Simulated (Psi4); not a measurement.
# GeHF2 (SMILES [F][GeH][F]) at USCS-OMP2/DZVP (fitted SCF), part 2 of 2

Psi4 1.11. The steps go on from the part before.

### 3 The distorted shape, same level

f2geh.in reads:

```
memory 1600 MB

molecule geom {
  0 2
  F     -0.238227    -0.130036     1.562025
  Ge     0.506961    -0.149155    -0.002830
  F     -0.538203    -1.191803    -0.927676
  H      0.206421     1.239924    -0.662981
}

set {
  reference uhf
  scf_type  df
  mp2_type  conv
}

e_tot, wfn = energy("scs-omp2/DZVP", return_wfn=True)
print_variables()
```

The run is started by

```console
$ psi4 f2geh.in f2geh.out -n 1
```

f2geh.out:

```text
Psi4 1.11 release

   => Loading Basis Set <=

    Name: DZVP
    Role: ORBITAL
    Keyword: BASIS

         ---------------------------------------------------------
                                   SCF
                              UHF Reference
                        1 Threads,   1525 MiB Core
         ---------------------------------------------------------

  ==> Geometry <==

    Molecular point group: c1
    Full point group: C1

    Geometry (in Angstrom), charge = 0, multiplicity = 2:

       Center              X                  Y                   Z               Mass
    ------------   -----------------  -----------------  -----------------  -----------------
         F           -0.441300685823     0.178918324385     1.463072844117    18.998403162730
         GE           0.303887314177     0.159799324385    -0.101782155883    73.921177761000
         F           -0.741276685823    -0.882848675615    -1.026628155883    18.998403162730
         H            0.003347314177     1.548878324385    -0.761933155883     1.007825032230

  Running in c1 symmetry.

  Rotational constants: A =      0.52233  B =      0.23264  C =      0.16737 [cm^-1]
  Rotational constants: A =  15659.03012  B =   6974.28422  C =   5017.58918 [MHz]
  Nuclear repulsion =  205.614000966825301

  Charge       = 0
  Multiplicity = 2
  Electrons    = 51
  Nalpha       = 26
  Nbeta        = 25

  ==> Algorithm <==

  SCF Algorithm Type is DF.
  DIIS enabled.
  MOM disabled.
  Fractional occupation disabled.
  Guess Type is SAD.
  Energy threshold   = 1.00e-08
  Density threshold  = 1.00e-08
  Integral threshold = 1.00e-12

  ==> Primary Basis <==

  Basis Set: DZVP
    Blend: DZVP
    Number of shells: 25
    Number of basis functions: 57
    Number of Cartesian functions: 61
    Spherical Harmonics?: true
    Max angular momentum: 2

   => Loading Basis Set <=

    Name: (DZVP AUX)
    Role: JKFIT
    Keyword: DF_BASIS_SCF

  ==> Integral Setup <==

  DFHelper Memory: AOs need 0.013 GiB; user supplied 1.118 GiB.
  SCF_SUBTYPE=INCORE selected. In-core MEM_DF algorithm will be used.
  Using in-core AOs.

  ==> MemDFJK: Density-Fitted J/K Matrices <==

    J tasked:                   Yes
    K tasked:                   Yes
    wK tasked:                   No
    Memory [MiB]:              1144
    Algorithm:                 Core
    Schwarz Cutoff:           1E-12
    Mask sparsity (%):       0.6771
    Fitting Condition:        1E-10

   => Auxiliary Basis Set <=

  Basis Set: (DZVP AUX)
    Blend: DGAUSS-DZVP-MIX
    Number of shells: 116
    Number of basis functions: 438
    Number of Cartesian functions: 577
    Spherical Harmonics?: true
    Max angular momentum: 5

  Minimum eigenvalue in the overlap matrix is 4.3021315071E-02.
  Reciprocal condition number of the overlap matrix is 1.2787249696E-02.
    Using symmetric orthogonalization.

  ==> Pre-Iterations <==

  SCF Guess: Superposition of Atomic Densities via on-the-fly atomic UHF (no occupation information).

   -------------------------
    Irrep   Nso     Nmo
   -------------------------
     A         57      57
   -------------------------
    Total      57      57
   -------------------------

  ==> Iterations <==

                           Total Energy        Delta E     RMS |[F,P]|

   @DF-UHF iter SAD: -2269.55349163726578   -2.26955e+03   0.00000e+00
   @DF-UHF iter   1: -2274.01399213370132   -4.46050e+00   1.49661e-02 DIIS/ADIIS
   @DF-UHF iter   2: -2274.35274759366712   -3.38755e-01   2.93016e-03 DIIS/ADIIS
   @DF-UHF iter   3: -2274.36420164570109   -1.14541e-02   6.37119e-04 DIIS/ADIIS
   @DF-UHF iter   4: -2274.36555016328111   -1.34852e-03   3.62414e-04 DIIS/ADIIS
   @DF-UHF iter   5: -2274.36589370268211   -3.43539e-04   1.08774e-04 DIIS/ADIIS
   @DF-UHF iter   6: -2274.36596534193723   -7.16393e-05   3.63655e-05 DIIS
   @DF-UHF iter   7: -2274.36597418473912   -8.84280e-06   1.26249e-05 DIIS
   @DF-UHF iter   8: -2274.36597522476177   -1.04002e-06   4.98861e-06 DIIS
   @DF-UHF iter   9: -2274.36597535400188   -1.29240e-07   2.88054e-06 DIIS
   @DF-UHF iter  10: -2274.36597540344792   -4.94460e-08   1.19297e-06 DIIS
   @DF-UHF iter  11: -2274.36597541899664   -1.55487e-08   3.31143e-07 DIIS
   @DF-UHF iter  12: -2274.36597542013351   -1.13687e-09   1.42755e-07 DIIS
   @DF-UHF iter  13: -2274.36597542033041   -1.96906e-10   5.23904e-08 DIIS
   @DF-UHF iter  14: -2274.36597542035452   -2.41016e-11   1.83898e-08 DIIS
   @DF-UHF iter  15: -2274.36597542035997   -5.45697e-12   7.06017e-09 DIIS
  Energy and wave function converged.

  ==> Post-Iterations <==

   @Spin Contamination Metric:   9.180067657E-03
   @S^2 Expected:                7.500000000E-01
   @S^2 Observed:                7.591800677E-01
   @S   Expected:                5.000000000E-01
   @S   Observed:                5.000000000E-01

    Orbital Energies [Eh]
    ---------------------

    Alpha Occupied:

       1A   -405.439401     2A    -52.333585     3A    -46.452380
       4A    -46.450432     5A    -46.450006     6A    -26.256815
       7A    -26.251084     8A     -7.356437     9A     -5.334187
[... 5 lines of this table left out ...]
      25A     -0.576565    26A     -0.417299

    Alpha Virtual:

      27A      0.089160    28A      0.104306    29A      0.170739
      30A      0.243692    31A      0.317835    32A      0.328205
      33A      0.380833    34A      0.495214    35A      0.508886
[... 6 lines of this table left out ...]
      54A      2.675171    55A      2.766081    56A      2.916909
      57A      2.941306

    Beta Occupied:

[... 15 lines left out ...]
    Final Occupation by Irrep:
[... 6 lines left out ...]
  @DF-UHF Final Energy: -2274.36597542035997
[... 3 lines left out ...]
    Nuclear Repulsion Energy =            205.6140009668253015
    One-Electron Energy =               -3580.4170137037158383
    Two-Electron Energy =                1100.4370373165306773
    Total Energy =                      -2274.3659754203599732
[... 23 lines left out ...]
 Dipole X            :          2.8756228           -1.7299592            1.1456636
 Dipole Y            :         -0.0110080            0.6180983            0.6070903
 Dipole Z            :         -0.1780263           -0.1718894           -0.3499157
[... 20 lines left out ...]
 OEINTS: Overlap, kinetic, potential, dipole, and quadrupole integrals
[... 12 lines left out ...]
  CCL_ENERGY                    => (empty)
[... 21 lines left out ...]
  DIE_IF_NOT_CONVERGED          => (empty)
[... 16 lines left out ...]
  E_CONVERGENCE                 => 1e-06           !
[... 14 lines left out ...]
  LS_THC_WEIGHTS_TOLERANCE      => (empty)
[... 1 line left out ...]
  MAX_MOGRAD_CONVERGENCE        => (empty)
[... 1 line left out ...]
  MBIS_D_CONVERGENCE            => (empty)
[... 30 lines left out ...]
  PCG_CONVERGENCE               => (empty)
[... 18 lines left out ...]
  RMS_MOGRAD_CONVERGENCE        => (empty)
  R_CONVERGENCE                 => (empty)
[... 28 lines left out ...]
	For this energy convergence, default RMS orbital gradient is:     3.16e-07
	For this energy convergence, default MAX orbital gradient is:     2.00e-06
[... 2 lines left out ...]
	IRREP   FC   AOCC  BOCC  AVIR    BVIR  FV
	==========================================
	   A     0    26    25    31     32     0
	==========================================

	Computing MP2 energy using SCF MOs (Canonical MP2)...
	==============================================================================
	Nuclear Repulsion Energy (a.u.)    :   205.61400096682530
	SCF Energy (a.u.)                  : -2274.36597542035997
	REF Energy (a.u.)                  : -2274.36612102968456
	Alpha-Alpha Contribution (a.u.)    :    -0.06332083123870
	Alpha-Beta Contribution (a.u.)     :    -0.31929871989778
	Beta-Beta Contribution (a.u.)      :    -0.06314247571534
	Scaled_SS Correlation Energy (a.u.):    -0.04215443565135
	Scaled_OS Correlation Energy (a.u.):    -0.38315846387733
	SCS-MP2 Total Energy (a.u.)        : -2274.79143392921333
	SOS-MP2 Total Energy (a.u.)        : -2274.78120936555160
	SCSN-MP2 Total Energy (a.u.)       : -2274.58869644992365
	SCS-MP2-VDW Total Energy (a.u.)    : -2274.83805504463089
	SOS-PI-MP2 Total Energy (a.u.)     : -2274.81313923754124
	MP2 Correlation Energy (a.u.)      :    -0.44576202685182
	MP2 Total Energy (a.u.)            : -2274.81188305653632
	==============================================================================

	Number of alpha independent-pairs:806
	Number of beta independent-pairs :800

 ==============================================================================
 ================ Performing OMP2 iterations... ===============================
 ==============================================================================
	            Minimizing MP2-L Functional
	            ---------------------------
 Iter       E_total           DE           RMS MO Grad      MAX MO Grad      RMS T2
 ----    ---------------    ----------     -----------      -----------     ----------
   1     -2274.8175886912     -5.71e-03       3.09e-03         2.56e-02        2.62e-08
   2     -2274.8191281450     -1.54e-03       2.19e-03         2.23e-02        3.41e-09
   3     -2274.8200888193     -9.61e-04       5.48e-04         6.67e-03        6.85e-09
[... 10 lines of this table left out ...]
  14     -2274.8204469607     -7.64e-11       9.45e-08         1.53e-06        1.37e-12

 ==============================================================================
 ======================== OMP2 ITERATIONS ARE CONVERGED =======================
 ==============================================================================

	Computing MP2 energy using optimized MOs...
	==============================================================================
	Nuclear Repulsion Energy (a.u.)    :   205.61400096682530
	SCF Energy (a.u.)                  : -2274.36597542035997
	REF Energy (a.u.)                  : -2274.35618487716101
	Alpha-Alpha Contribution (a.u.)    :    -0.06623798153790
	Alpha-Beta Contribution (a.u.)     :    -0.33143886810809
	Beta-Beta Contribution (a.u.)      :    -0.06658523411436
	Scaled_SS Correlation Energy (a.u.):    -0.04427440521742
	Scaled_OS Correlation Energy (a.u.):    -0.39772664172971
	SCS-MP2 Total Energy (a.u.)        : -2274.79818592410811
	SOS-MP2 Total Energy (a.u.)        : -2274.75391151889062
	SCSN-MP2 Total Energy (a.u.)       : -2274.58995373670905
	SCS-MP2-VDW Total Energy (a.u.)    : -2274.84683823616524
	SOS-PI-MP2 Total Energy (a.u.)     : -2274.82019929251237
	MP2 Correlation Energy (a.u.)      :    -0.46426208376034
	MP2 Total Energy (a.u.)            : -2274.82044696092134
	==============================================================================

	==============================================================================
	================ OMP2 FINAL RESULTS ==========================================
	==============================================================================
	Nuclear Repulsion Energy (a.u.)    :   205.61400096682530
	SCF Energy (a.u.)                  : -2274.36597542035997
	REF Energy (a.u.)                  : -2274.35618487716101
	SCS-OMP2 Total Energy (a.u.)       : -2274.79818592410811
	SOS-OMP2 Total Energy (a.u.)       : -2274.75391151889062
	OMP2 Correlation Energy (a.u.)     :    -0.45447154033673
	Eomp2 - Eref (a.u.)                :    -0.46426208353569
	OMP2 Total Energy (a.u.)           : -2274.82044696069670
	==============================================================================

	total time  =         35 seconds =       0.58 minutes

  Variable Map:
  ----------------------------------------------------------------------------
  "CURRENT CORRELATION ENERGY"            =>      -0.432210503748
  "CURRENT ENERGY"                        =>   -2274.798185924108
  "CURRENT REFERENCE ENERGY"              =>   -2274.365975420360
  "DD SOLVATION ENERGY"                   =>       0.000000000000
  "HF KINETIC ENERGY"                     =>    2270.313593989067
  "HF POTENTIAL ENERGY"                   =>   -4544.679569409427
  "HF TOTAL ENERGY"                       =>   -2274.365975420360
  "HF VIRIAL RATIO"                       =>       2.001784943473
  "MP2 CORRELATION ENERGY"                =>      -0.445907636176
  "MP2 DOUBLES ENERGY"                    =>      -0.445762026852
  "MP2 OPPOSITE-SPIN CORRELATION ENERGY"  =>      -0.319298719898
  "MP2 SAME-SPIN CORRELATION ENERGY"      =>      -0.126463306954
  "MP2 SINGLES ENERGY"                    =>       0.000000000000
  "MP2 TOTAL ENERGY"                      =>   -2274.811883056536
  "NUCLEAR REPULSION ENERGY"              =>     205.614000966825
  "OMP2 CORRELATION ENERGY"               =>      -0.454471540337
  "OMP2 OPPOSITE-SPIN CORRELATION ENERGY" =>      -0.331438868108
  "OMP2 REFERENCE CORRECTION ENERGY"      =>       0.009790543199
  "OMP2 SAME-SPIN CORRELATION ENERGY"     =>      -0.132823215652
  "OMP2 TOTAL ENERGY"                     =>   -2274.820446960697
  "ONE-ELECTRON ENERGY"                   =>   -3580.417013703716
  "PCM POLARIZATION ENERGY"               =>       0.000000000000
  "PE ENERGY"                             =>       0.000000000000
  "SCF ITERATION ENERGY"                  =>   -2274.365975420360
  "SCF ITERATIONS"                        =>      15.000000000000
  "SCF TOTAL ENERGY"                      =>   -2274.365975420360
  "SCS(N)-MP2 CORRELATION ENERGY"         =>      -0.222721029564
  "SCS(N)-MP2 TOTAL ENERGY"               =>   -2274.588696449924
  "SCS-MP2 CORRELATION ENERGY"            =>      -0.425458508853
  "SCS-MP2 TOTAL ENERGY"                  =>   -2274.791433929213
  "SCS-MP2-VDW CORRELATION ENERGY"        =>      -0.472079624271
  "SCS-MP2-VDW TOTAL ENERGY"              =>   -2274.838055044631
  "SCS-OMP2 CORRELATION ENERGY"           =>      -0.432210503748
  "SCS-OMP2 TOTAL ENERGY"                 =>   -2274.798185924108
  "SOS-MP2 CORRELATION ENERGY"            =>      -0.415233945192
  "SOS-MP2 TOTAL ENERGY"                  =>   -2274.781209365552
  "SOS-OMP2 CORRELATION ENERGY"           =>      -0.387936098531
  "SOS-OMP2 TOTAL ENERGY"                 =>   -2274.753911518891
  "SOS-PI-MP2 CORRELATION ENERGY"         =>      -0.447163817181
  "SOS-PI-MP2 TOTAL ENERGY"               =>   -2274.813139237541
  "TWO-ELECTRON ENERGY"                   =>    1100.437037316531

  Array Variable Map:
  ----------------------------------------------------------------------------
  "CURRENT DIPOLE"                        =>       1.145663605730 ... -0.349915714052 1 by 3
  "SCF DIPOLE"                            =>       1.145663605730 ... -0.349915714052 1 by 3
  "SCF TOTAL ENERGIES"                    =>   -2269.553491637266 ... -2274.365975420360 1 by 16

    Psi4 run time: 0:00:36.79
```

It took 38 s on 1 thread of Intel Xeon Platinum 8259CL at 2.50GHz (Skylake/Cascade Lake), shared host; peak memory 0.25 GiB.

### 4 Results

What follows sums up all 2 parts.

At USCS-OMP2/DZVP (fitted SCF):

```
                                                                   quantity           value
                                                  first shape: total energy  -2274.79871 Eh
    first shape: HOMO energy (Hartree–Fock orbitals) (highest over α and β)       -11.12 eV
     first shape: LUMO energy (Hartree–Fock orbitals) (lowest over α and β)        -0.24 eV
                                            first shape: correlation energy      -431.6 mEh
                             first shape: ⟨S²⟩ of the reference determinant           0.758
                                              distorted shape: total energy  -2274.79819 Eh
distorted shape: HOMO energy (Hartree–Fock orbitals) (highest over α and β)       -11.36 eV
 distorted shape: LUMO energy (Hartree–Fock orbitals) (lowest over α and β)        -0.47 eV
                                        distorted shape: correlation energy      -432.2 mEh
                         distorted shape: ⟨S²⟩ of the reference determinant           0.759
                                     energy change with the atoms displaced        0.014 eV
```

With the atoms displaced the energy rises by 0.01 eV (1.4 kJ/mol). The first shape isn't relaxed at this level, so the change isn't measured from a minimum.
